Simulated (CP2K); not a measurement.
Crystal: NiMoIrPdW.

```xyz
5
Lattice="2.7470 0.0000 0.0000 1.2553 2.4434 0.0000 -1.8468 -1.1275 10.9322" Properties=species:S:1:pos:R:3 pbc="T T T"
Ni    1.4494    0.8849    3.2277
Mo   -0.4128   -0.2520    9.9709
Pd    0.0838    0.0512    5.3634
Ir    2.8015    1.7103    1.1809
W     1.4667    0.8954    7.5876
```

The cell was built by a generator and needn't be a form met in nature.

Base run:

| Property | Result |
| --- | --- |
| Program | CP2K 2026.2 |
| Functional | PBEsol |
| Potentials or basis | GTH_POTENTIALS Ni GTH-PBE-q18, Pd GTH-PBE-q18, Ir GTH-PBE-q17, W GTH-PBE-q14; POTENTIAL_UZH Mo GTH-PBE-q14; TZVP-MOLOPT-SR-GTH, TZVP-MOLOPT-PBE-GTH basis |
| Density cutoff | 13606 eV |
| k mesh | 11 × 11 × 3 |
| Occupations | fermi-dirac, width 0.05 eV |
| Spin | collinear spin, ferromagnetic start |
| Starting moments | [1.0, 1.0, 0.0, 0.6, 0.0] μB |

Its results: pressure -8.6 GPa; largest force 0.117 eV/Å.

Q: The run is repeated on the same cell with these changes: functional from PBEsol to LDA. What comes out?

A: Pressure -13.3 GPa; largest force 0.170 eV/Å.

LDA binds more tightly than PBEsol, so the same cell stands under less pressure.

Caveats: the potentials were made for another functional, which shifts forces and pressure; the basis of atomic orbitals isn't converged, which shifts pressures, moduli and gaps.

Wall time of the runs with 5 atoms in the input: PBEsol band structure, 11 min; LDA band structure, 12 min. They ran on 6 threads of Arm Neoverse V1. Launch command: `OMP_NUM_THREADS=6 cp2k.psmp -i nimoirpdw_bands.inp -o nimoirpdw_bands.out`. Each time covers all that its run computed. The hosts were shared with other jobs.
